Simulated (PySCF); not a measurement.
# Ge(vinyl)(NCO)3: NMR shifts, electronic excitations, spin-spin couplings and core binding energies at several levels of theory

How much do the NMR shifts, electronic excitations, spin-spin couplings and core binding energies of Ge(vinyl)(NCO)3 (`C=[CH][Ge]([N]=C=O)([N]=C=O)[N]=C=O`) depend on the level of theory, and what does each level cost?

Computed with PySCF 2.14.0, with density-fitted response routines of our own, on a single molecule in the gas phase. Atoms are numbered from 0 throughout.

## (1) Starting geometry

15 atoms, charge 0, multiplicity 1; geometry from: GFN2-xTB. The atoms were then displaced at random by about 0.03 Å, so the start is not that level's minimum.

Bonds of the start (Å): Ge0–C1 1.94, Ge0–N6 1.77, Ge0–N9 1.88, Ge0–N12 1.80, C1–C2 1.29, C1–H3 1.04, C2–H4 1.12, C2–H5 1.10, N6–C7 1.22, C7–O8 1.09, N9–C10 1.20, C10–O11 1.15, N12–C13 1.18, C13–O14 1.17.

## (2) Optimising the geometry at PBE0-D3(BJ)/def2-SVP

Job settings and geometry (Å):

```
{"job": {"xc": "PBE0", "basis": "def2-SVP", "d3": "d3bj", "grid": 1, "maxiter": 40, "shake": 0.03, "kind": "geom"}, "charge": 0, "multiplicity": 1}
Ge    -0.051400     0.070200    -0.209570
C     -0.091480     0.102040     1.729540
C      0.505020    -0.806850     2.416520
H     -0.522030     0.917960     2.212440
H      1.109710    -1.619080     1.941360
H      0.554190    -0.771930     3.514880
N      1.521330     0.107250    -1.019690
C      2.685770     0.363010    -1.258850
O      3.741730     0.542660    -1.449410
N     -0.969400     1.621060    -0.742360
C     -1.459310     2.468110    -1.437710
O     -1.890430     3.339540    -2.046140
N     -1.015820    -1.215270    -1.028030
C     -1.741540    -2.135730    -1.163260
O     -2.409110    -3.059080    -1.415710
```

Command:

```sh
> OMP_NUM_THREADS=2 python probes_run.py task.json out
```

One launch serves the whole session: the jobs run in the order shown.

The program printed:

```text
step   0  E = -2657.72854489  max force = 0.211600
step   1  E = -2657.75520719  max force = 0.051881
step   2  E = -2657.75669556  max force = 0.007046
step   3  E = -2657.75733895  max force = 0.005239
step   4  E = -2657.75742465  max force = 0.001315
step   5  E = -2657.75747947  max force = 0.001389
step   6  E = -2657.75751683  max force = 0.001356
step   7  E = -2657.75753741  max force = 0.002162
step   8  E = -2657.75759548  max force = 0.002292
step   9  E = -2657.75780770  max force = 0.002142
step  10  E = -2657.75788457  max force = 0.001308
step  11  E = -2657.75795362  max force = 0.001975
step  12  E = -2657.75804345  max force = 0.003391
step  13  E = -2657.75826929  max force = 0.006271
step  14  E = -2657.75846958  max force = 0.007205
step  15  E = -2657.75878923  max force = 0.004805
step  16  E = -2657.75897190  max force = 0.000895
step  17  E = -2657.75899050  max force = 0.000776
step  18  E = -2657.75900777  max force = 0.000820
step  19  E = -2657.75901783  max force = 0.000863
step  20  E = -2657.75903936  max force = 0.001207
step  21  E = -2657.75907535  max force = 0.001389
step  22  E = -2657.75913968  max force = 0.000870
step  23  E = -2657.75917521  max force = 0.000842
step  24  E = -2657.75920025  max force = 0.000889
step  25  E = -2657.75923922  max force = 0.001043
step  26  E = -2657.75928749  max force = 0.002190
step  27  E = -2657.75932215  max force = 0.001837
step  28  E = -2657.75943875  max force = 0.001624
step  29  E = -2657.75950932  max force = 0.000884
step  30  E = -2657.75950185  max force = 0.000416
step  31  E = -2657.75952690  max force = 0.000503
step  32  E = -2657.75954611  max force = 0.000571
step  33  E = -2657.75958006  max force = 0.000882
step  34  E = -2657.75961834  max force = 0.001203
step  35  E = -2657.75968431  max force = 0.000922
step  36  E = -2657.75969511  max force = 0.000605
step  37  E = -2657.75970934  max force = 0.001108
step  38  E = -2657.75972026  max force = 0.001745
step  39  E = -2657.75973773  max force = 0.002217
step  40  E = -2657.75976898  max force = 0.001464
optimisation not converged
```

It took 9.4 min on 2 threads of Intel Xeon 6975P-C, shared host; peak memory 1.1 GiB.

The steps of the relaxation: (not every step is listed)

| step | energy from step 0 (eV) | largest force component (eV/Å) |
| --- | --- | --- |
| 0 | 0.0000 | 10.8809 |
| 1 | -0.7255 | 2.6678 |
| 2 | -0.7660 | 0.3623 |
| 3 | -0.7835 | 0.2694 |
| 4 | -0.7859 | 0.0676 |
| 5 | -0.7874 | 0.0714 |
| 6 | -0.7884 | 0.0697 |
| 7 | -0.7889 | 0.1112 |
| 8 | -0.7905 | 0.1179 |
| 10 | -0.7984 | 0.0673 |
| 12 | -0.8027 | 0.1744 |
| 14 | -0.8143 | 0.3705 |
| 16 | -0.8280 | 0.0460 |
| 18 | -0.8289 | 0.0422 |
| 20 | -0.8298 | 0.0621 |
| 22 | -0.8325 | 0.0447 |
| 24 | -0.8342 | 0.0457 |
| 26 | -0.8365 | 0.1126 |
| 28 | -0.8407 | 0.0835 |
| 30 | -0.8424 | 0.0214 |
| 32 | -0.8436 | 0.0294 |
| 34 | -0.8456 | 0.0619 |
| 35 | -0.8473 | 0.0474 |
| 36 | -0.8476 | 0.0311 |
| 37 | -0.8480 | 0.0570 |
| 38 | -0.8483 | 0.0897 |
| 39 | -0.8488 | 0.1140 |
| 40 | -0.8497 | 0.0753 |

Close pairs (by a distance rule), those that changed most:

| bond | before (Å) | after (Å) | change (Å) |
| --- | --- | --- | --- |
| C7–O8 | 1.088 | 1.165 | +0.077 |
| Ge0–N9 | 1.879 | 1.805 | -0.075 |
| C1–H3 | 1.041 | 1.095 | +0.054 |
| C1–C2 | 1.286 | 1.335 | +0.049 |
| Ge0–N6 | 1.770 | 1.807 | +0.037 |
| Ge0–C1 | 1.940 | 1.907 | -0.032 |
| C2–H4 | 1.119 | 1.095 | -0.023 |
| N12–C13 | 1.180 | 1.202 | +0.022 |

The end geometry stands in the next job.

The optimisation stopped before it met its thresholds, so this geometry is not quite a stationary point, and what follows inherits that.

```csv
at the end point,value
point group (found at 0.08 Å tolerance),C1
"rotational constants (GHz, main isotopes)","0.659, 0.564, 0.468"
dipole moment (D),3.86
```

## (3) Shielding tensors: PBE0/pcSseg-2+pcSseg-1

Job settings and geometry (Å):

```
{"job": {"kind": "nmr", "xc": "PBE0", "basis": {"default": "pcSseg-1", "Ge": "pcSseg-2"}}, "charge": 0, "multiplicity": 1}
Ge    -0.203775     0.053933    -0.108400
C     -0.242390    -0.126633     1.790059
C      0.874306    -0.350679     2.486142
H     -1.210711    -0.039715     2.294634
H      1.849985    -0.435105     1.995826
H      0.857963    -0.454491     3.576051
N      1.511416     0.017534    -0.674374
C      2.384871     0.374628    -1.422543
O      3.271768     0.677214    -2.114531
N     -0.982321     1.595142    -0.633293
C     -1.379303     2.341991    -1.490111
O     -1.780259     3.105577    -2.272938
N     -1.055985    -1.262181    -1.003080
C     -1.666952    -2.291324    -1.110800
O     -2.261384    -3.282000    -1.268631
```

Method: GIAO PBE0/pcSseg-1 Ge:pcSseg-2 NMR shielding, non-relativistic, gas phase.

The program printed:

```text
coarse grid: 71632 points
cycle   1  E = -2658.1011996056  dE =  1.746e+00  |g| = 1.597e+00  |ddm| = 3.898e+00
cycle   2  E = -2657.0991008554  dE =  1.002e+00  |g| = 2.862e+00  |ddm| = 2.115e+00
cycle   3  E = -2658.3136736967  dE = -1.215e+00  |g| = 7.612e-01  |ddm| = 1.756e+00
cycle   4  E = -2658.4237268722  dE = -1.101e-01  |g| = 1.773e-01  |ddm| = 5.086e-01
cycle   5  E = -2658.4291817382  dE = -5.455e-03  |g| = 7.791e-02  |ddm| = 1.295e-01
cycle   6  E = -2658.4301343513  dE = -9.526e-04  |g| = 1.048e-02  |ddm| = 4.472e-02
cycle   7  E = -2658.4301518747  dE = -1.752e-05  |g| = 3.492e-03  |ddm| = 7.309e-03
cycle   8  E = -2658.4301544478  dE = -2.573e-06  |g| = 1.260e-03  |ddm| = 3.123e-03
final grid: 151800 points
cycle   9  E = -2658.4301834748  dE =  8.823e-07  |g| = 2.292e-03  |ddm| = 2.595e-03
cycle  10  E = -2658.4301801714  dE =  3.303e-06  |g| = 4.348e-03  |ddm| = 4.430e-03
cycle  11  E = -2658.4301847489  dE = -4.578e-06  |g| = 3.685e-04  |ddm| = 2.889e-03
cycle  12  E = -2658.4301847752  dE = -2.636e-08  |g| = 3.674e-05  |ddm| = 2.178e-04
cycle  13  E = -2658.4301847755  dE = -2.242e-10  |g| = 7.392e-06  |ddm| = 2.487e-05
converged SCF energy = -2658.4301847755

GIAO shielding tensors (ppm)
atom      isotropic    diamagn.    paramagn.     s11        s22        s33       span
  0 Ge    1440.193    2762.005   -1321.812   1364.973   1448.620   1506.986    142.013
  1 C       50.497     254.543    -204.047    -60.724     51.108    161.106    221.830
  2 C       34.422     253.124    -218.702    -95.438     30.423    168.280    263.718
  3 H       25.103      29.112      -4.009     23.369     23.865     28.074      4.705
  4 H       24.584      30.391      -5.807     20.543     22.620     30.587     10.044
  5 H       24.548      26.460      -1.911     21.653     23.733     28.259      6.607
  6 N      219.209     326.945    -107.736    150.592    174.310    332.727    182.135
  7 C       54.763     261.693    -206.930    -60.409    -53.010    277.707    338.115
  8 O      185.117     399.903    -214.786     70.945    102.614    381.792    310.847
  9 N      214.427     325.990    -111.563    147.410    165.053    330.818    183.408
 10 C       55.575     261.366    -205.791    -57.212    -53.180    277.118    334.329
 11 O      185.045     399.541    -214.496     77.737     98.567    378.831    301.094
 12 N      213.962     326.427    -112.465    148.779    161.518    331.591    182.812
 13 C       56.960     261.748    -204.788    -54.508    -51.151    276.539    331.047
 14 O      189.017     399.589    -210.572     85.970    105.087    375.994    290.024
```

It took 50 s on 2 threads of Intel Xeon 6975P-C, shared host; peak memory 2.2 GiB.

The references, computed at this level on geometries of the same kind, shield at (ppm): 1H TMS 31.27, 13C TMS 184.4, 15N NH3 265.7, 17O H2O 334.6. Their shielding less the atom's gives the shift. The references are single molecules in the gas phase, so shifts against H2O, NH3, PH3, H3PO4 or CFCl3 are not on the usual liquid scales and can be off by tens of ppm. Atoms listed in one row are averaged.

```csv
atoms,environment,σ (ppm),δ (ppm)
C2,"carbon bonded to C, 2 H",34.4,150.0
C1,"carbon bonded to C, Ge, H",50.5,133.9
"C7, C10, C13","carbon bonded to N, O",55.8,128.6
"H4, H5",hydrogen on a carbon bonded to C,24.57,6.70
H3,"hydrogen on a carbon bonded to C, Ge",25.10,6.16
Ge0,"germanium bonded to C, 3 N",1440,–
"N6, N9, N12","nitrogen bonded to C, Ge",215.9,49.8
"O8, O11, O14",oxygen bonded to C,186.4,148.2
```

The run also stored atomic charges by several schemes (e):

| atoms | Mulliken | IAO | Hirshfeld | ESP fit |
| --- | --- | --- | --- | --- |
| Ge0 | 0.94 | 1.34 | 0.58 | 1.07 |
| C1 | -0.34 | -0.43 | -0.13 | -0.42 |
| C2 | -0.09 | -0.24 | -0.05 | -0.22 |
| N6, N9, N12 | -0.63 | -0.58 | -0.26 | -0.63 |
| C7, C10, C13 | 0.64 | 0.54 | 0.25 | 0.70 |
| O8, O11, O14 | -0.33 | -0.36 | -0.18 | -0.39 |

Mayer bond orders: Ge0–C1 1.04, Ge0–N6 0.93, Ge0–N9 0.95, Ge0–N12 0.94, C1–C2 1.93, N6–C7 1.92, C7–O8 2.06, N9–C10 1.91, C10–O11 2.06, N12–C13 1.93, C13–O14 2.05.

With diffuse functions Mulliken charges and Mayer bond orders lose their meaning; the other schemes are steadier.

The fields below are evaluated on a grid from the run's orbitals.

Frontier orbitals at PBE0/pcSseg-2+pcSseg-1, with the share of their density that lies nearest to each atom:

| orbital | energy (eV) | lies on |
| --- | --- | --- |
| HOMO | -8.83 | N9, N12 about 20 % each; N6 16 %; O11, O14 about 13 % each |
| LUMO | -1.46 | C1, C2 about 29 % each; Ge0 9 %; H4, H5 about 8 % each |

ELF in a plane through or near 3 of the atoms.

Ten even steps from '0' (0.00) to '9' (1.00):
```
0000000000000000000000000000
0000000000000000000000000000
0000000000000000000000000000
0000000000000000000000000000
0000000000000000000000000000
0000000000000000000000000000
0000000000000000000000000000
0000000124410003431113431000
0000476346641026776567873000
0001899536653038637667884000
0000586105763128878566763000
0000000049994003653111110000
0000000059993000111000000000
0000000003420000000000000000
0000000000000000000000000000
0000000000000000000000000000
0000000000000000000000000000
0000000000000000000000000000
0000000000000000000000000000
0000000000000000000000000000
```
The map spans 12.5 Å across and 12.6 Å up, centred on the molecule. Atoms in the plane (x, y in Å): H3 (-1.7, -1.1), N9 (1.4, 0.2), C10 (2.6, 0.3).

On the surface of density 0.002 e/bohr³ the electrostatic potential runs from -0.96 V near O14 to 1.49 V near H3.

## (4) Ultraviolet spectrum: PBE0/def2-SVPD

Same as in step 3 but for these lines:

```diff
@@ -1,2 +1,2 @@
-{"job": {"kind": "nmr", "xc": "PBE0", "basis": {"default": "pcSseg-1", "Ge": "pcSseg-2"}}, "charge": 0, "multiplicity": 1}
+{"job": {"kind": "uv", "xc": "PBE0", "basis": "def2-SVPD", "ip": true, "nstates": 15}, "charge": 0, "multiplicity": 1}
 Ge    -0.203775     0.053933    -0.108400
```

Level: TDDFT PBE0/def2-SVPD, vertical, gas phase, core orbitals frozen in the response.

The program printed:

```text
coarse grid: 71632 points
cycle   1  E = -2657.4924368573  dE =  1.745e+00  |g| = 1.242e+00  |ddm| = 7.846e+00
cycle   2  E = -2656.5853060809  dE =  9.071e-01  |g| = 2.524e+00  |ddm| = 4.333e+00
cycle   3  E = -2657.7113668701  dE = -1.126e+00  |g| = 5.694e-01  |ddm| = 2.899e+00
cycle   4  E = -2657.7772572813  dE = -6.589e-02  |g| = 1.210e-01  |ddm| = 6.588e-01
cycle   5  E = -2657.7800394323  dE = -2.782e-03  |g| = 5.123e-02  |ddm| = 2.250e-01
cycle   6  E = -2657.7804932614  dE = -4.538e-04  |g| = 6.314e-03  |ddm| = 9.091e-02
cycle   7  E = -2657.7804996716  dE = -6.410e-06  |g| = 3.009e-03  |ddm| = 1.045e-02
final grid: 151800 points
cycle   8  E = -2657.7805002694  dE =  4.670e-06  |g| = 5.285e-03  |ddm| = 1.317e-02
cycle   9  E = -2657.7804826534  dE =  1.762e-05  |g| = 1.003e-02  |ddm| = 1.784e-02
cycle  10  E = -2657.7805070298  dE = -2.438e-05  |g| = 1.080e-03  |ddm| = 1.141e-02
cycle  11  E = -2657.7805072702  dE = -2.404e-07  |g| = 1.958e-04  |ddm| = 1.110e-03
cycle  12  E = -2657.7805072789  dE = -8.677e-09  |g| = 3.573e-05  |ddm| = 2.962e-04
cycle  13  E = -2657.7805072792  dE = -2.465e-10  |g| = 8.025e-06  |ddm| = 4.644e-05
converged SCF energy = -2657.7805072792

Static polarisability (au): isotropic 111.976, principal 93.565 118.680 123.682

Singlet excitations
state   eV       nm        f      main configurations
  1   6.3703    194.6   0.01415   H->L 0.89
  2   6.4550    192.1   0.02954   H-2->L 0.57, H-3->L 0.21, H-1->L 0.09
  3   6.5769    188.5   0.02874   H-1->L 0.35, H-2->L 0.35, H-3->L 0.21
  4   6.7509    183.7   0.06945   H-3->L 0.35, H-1->L 0.30, H-4->L 0.20
  5   6.9853    177.5   0.00699   H->L+1 0.61, H-5->L+1 0.10
  6   7.0268    176.4   0.00248   H-5->L 0.69, H->L+1 0.10
  7   7.1922    172.4   0.01071   H-6->L 0.71
  8   7.2179    171.8   0.00189   H-3->L+1 0.42, H-4->L+1 0.14, H-1->L+1 0.09
  9   7.2738    170.5   0.00866   H->L+2 0.22, H-2->L+1 0.17, H->L+3 0.14
 10   7.3802    168.0   0.20939   H-4->L 0.51, H-1->L 0.12
 11   7.3923    167.7   0.02252   H-1->L+2 0.17, H-1->L+3 0.13
 12   7.4756    165.9   0.01321   H->L+2 0.19, H-2->L+1 0.13, H-2->L+3 0.09
 13   7.5138    165.0   0.00082   H-2->L+2 0.17, H->L+2 0.17, H->L+3 0.13
 14   7.5715    163.8   0.03039   H-2->L+3 0.19, H-1->L+4 0.09
 15   7.6478    162.1   0.00553   H-7->L 0.33, H-6->L+1 0.10

Triplet excitations (Tamm-Dancoff, eV): 4.2433 5.9990 6.2149 6.3528
Vertical ionisation energy (delta-SCF) = 10.5235 eV
Vertical electron affinity (delta-SCF) = -0.1492 eV
```

It took 6.2 min on 2 threads of Intel Xeon 6975P-C, shared host; peak memory 2.2 GiB.

Frontier orbitals and where they lie:

```
orbital     eV                        atoms
 HOMO−3  -9.26   N6 15 %, N12 11 %, O8 11 %
 HOMO−2  -9.08   N9 18 %, N6 17 %, O11 12 %
 HOMO−1  -8.95   C1 24 %, C2 22 %, N12 16 %
   HOMO  -8.90   N12 19 %, N9 17 %, N6 15 %
   LUMO  -1.52   C2 37 %, C1 30 %, Ge0 10 %
 LUMO+1  -0.32    N6 15 %, N9 14 %, C7 14 %
 LUMO+2  -0.18  Ge0 18 %, C7 16 %, C10 11 %
```

With each of the 15 states as a Gaussian band of 0.4 eV half-width at 1/e, the curve within the window shown has maxima at 168 nm (ε 12,000) L/(mol cm). Beyond the last state computed it falls off for lack of states. The curve at chosen wavelengths:

nm, ε (L/mol/cm) and a bar:
```
      156       2080 #####
      158       3689 #########
      161       6947 #################
      163       9218 #######################
      165      11044 ###########################
      168      12202 ##############################
      170      11828 #############################
      172      10794 ##########################
      175       8821 ######################
      177       7682 ###################
      179       6865 #################
      182       6197 ###############
      184       5962 ##############
      186       5750 ##############
      188       5471 #############
      191       4844 ############
      193       4298 ##########
      195       3689 #########
      198       2756 ######
      200       2179 #####
      202       1669 ####
      205       1057 ##
      207        751 #
      209        519 #
      212        284 
      214        184
```

Leading natural transition orbitals of singlet state 10: the hole lies on C1 35 %; C2 28 %; the particle on C1, C2 about 21 % each; Ge0 13 %; H4, H5 about 8 % each.

Leading natural transition orbitals of singlet state 1: the hole lies on N12 25 %; N6 16 %; O14 15 %; the particle on C1, C2 about 26 % each; Ge0 10 %; H4, H5 about 7 % each.

Ground-state properties from the same run:

| property | computed |
| --- | --- |
| dipole moment (D) | 4.14 |
| polarisability (Å³) | 16.59 |
| HOMO–LUMO gap (eV) | 7.37 |
| −ε(HOMO) (eV) | 8.90 |

## (5) Indirect couplings: PBE/pcSseg-1+pcJ-1

Same as in step 4 but for these lines:

```diff
@@ -1,2 +1,2 @@
-{"job": {"kind": "uv", "xc": "PBE0", "basis": "def2-SVPD", "ip": true, "nstates": 15}, "charge": 0, "multiplicity": 1}
+{"job": {"kind": "j", "xc": "PBE", "basis": "pcJ-1"}, "charge": 0, "multiplicity": 1}
 Ge    -0.203775     0.053933    -0.108400
```

Method: PBE/pcJ-1 Ge:pcSseg-1 indirect spin-spin coupling, non-relativistic, gas phase.

The program printed:

```text
coarse grid: 71632 points
cycle   1  E = -2657.7659333496  dE =  1.615e+00  |g| = 1.803e+00  |ddm| = 4.274e+00
cycle   2  E = -2654.7991961231  dE =  2.967e+00  |g| = 4.277e+00  |ddm| = 3.569e+00
cycle   3  E = -2657.6281719719  dE = -2.829e+00  |g| = 1.655e+00  |ddm| = 3.272e+00
cycle   4  E = -2658.1779451768  dE = -5.498e-01  |g| = 3.908e-01  |ddm| = 1.119e+00
cycle   5  E = -2658.1993511463  dE = -2.141e-02  |g| = 2.325e-01  |ddm| = 3.169e-01
cycle   6  E = -2658.2083816471  dE = -9.031e-03  |g| = 4.370e-02  |ddm| = 1.643e-01
cycle   7  E = -2658.2087527854  dE = -3.711e-04  |g| = 2.425e-02  |ddm| = 4.841e-02
cycle   8  E = -2658.2088988947  dE = -1.461e-04  |g| = 5.888e-03  |ddm| = 1.903e-02
cycle   9  E = -2658.2089039286  dE = -5.034e-06  |g| = 3.472e-03  |ddm| = 5.573e-03
cycle  10  E = -2658.2089061930  dE = -2.264e-06  |g| = 1.043e-03  |ddm| = 2.513e-03
final grid: 151800 points
cycle  11  E = -2658.2089285119  dE =  1.866e-06  |g| = 3.230e-03  |ddm| = 3.095e-03
cycle  12  E = -2658.2089069852  dE =  2.153e-05  |g| = 1.080e-02  |ddm| = 8.066e-03
cycle  13  E = -2658.2089305680  dE = -2.358e-05  |g| = 6.399e-04  |ddm| = 6.224e-03
cycle  14  E = -2658.2089306557  dE = -8.772e-08  |g| = 1.372e-04  |ddm| = 4.477e-04
cycle  15  E = -2658.2089306593  dE = -3.591e-09  |g| = 5.115e-05  |ddm| = 1.083e-04
cycle  16  E = -2658.2089306599  dE = -5.416e-10  |g| = 1.479e-05  |ddm| = 3.881e-05
converged SCF energy = -2658.2089306599

Indirect spin-spin couplings (Hz)
  i      j    bonds     total        FC       PSO       DSO        SD
  1 C    3 H    1    159.882   158.566     0.093     1.223         -
  1 C    4 H    2     -0.305     1.183    -1.306    -0.182         -
  1 C    5 H    2      1.080     2.627    -1.256    -0.292         -
  2 C    3 H    2     -3.037    -1.320    -1.362    -0.355         -
  2 C    4 H    1    157.513   156.777    -0.026     0.762         -
  2 C    5 H    1    156.391   155.714     0.042     0.635         -
  3 H    4 H    3     20.070    20.262     2.506    -2.699         -
  3 H    5 H    3     13.386    13.471     0.149    -0.234         -
  3 H    6 N    3     -4.325    -4.484    -0.083     0.242         -
  3 H    7 C    4      2.168     2.284     0.300    -0.416         -
  3 H    9 N    3      0.639     0.616     0.041    -0.017         -
  3 H   10 C    4     -0.215    -0.222     0.172    -0.165         -
  3 H   12 N    3      0.171     0.133    -0.013     0.051         -
  4 H    5 H    2      2.478     1.960     3.452    -2.934         -
  4 H    7 C    5      0.214     0.177    -0.149     0.186         -
  4 H    9 N    4     -0.224    -0.330    -0.028     0.134         -
  4 H   10 C    5      0.167     0.261     0.159    -0.253         -
  4 H   12 N    4     -0.159    -0.241    -0.029     0.112         -
  5 H    9 N    4     -1.869    -1.915    -0.066     0.111         -
  5 H   10 C    5      0.966     1.018     0.180    -0.232         -
  5 H   12 N    4     -0.983    -1.024    -0.082     0.122         -
  5 H   13 C    5      0.162     0.207     0.102    -0.147         -
```

Run time: 32 s. Hardware: 2 threads of Intel Xeon 6975P-C, shared host; peak memory 2.5 GiB.

A choice of the couplings up to four bonds, sorted by the number of bonds, with means over like pairs; isotopes 13C, 1H, 15N, 17O:

```csv
pair,bonds,J (Hz),Fermi contact (Hz),dihedral (°)
C1–H3,1,159.9,158.6,–
C2–H4,1,157.0,156.2,–
C2–H3,2,-3.0,-1.3,–
H4–H5,2,2.5,2.0,–
H3–H4,3,20.1,20.3,-180
H3–H5,3,13.4,13.5,0
H3–N6,3,-1.2,-1.2,–
```


The spin-dipole term was not solved, so all couplings lack that part.

The response was solved for the nuclei of H alone, so couplings that need other nuclei can be missing.

Quadrupole couplings from the field gradients of the same density:

| atom | isotope | eQq/h (MHz) | η |
| --- | --- | --- | --- |
| Ge0 | 73Ge | 60.6 | 0.14 |
| O14 | 17O | -3.822 | 0.13 |
| O8 | 17O | -3.706 | 0.22 |
| O11 | 17O | -3.695 | 0.15 |
| N9 | 14N | 2.587 | 0.10 |
| N6 | 14N | 2.577 | 0.14 |
| N12 | 14N | 2.572 | 0.10 |

(Part 1 of 2 ends here.)
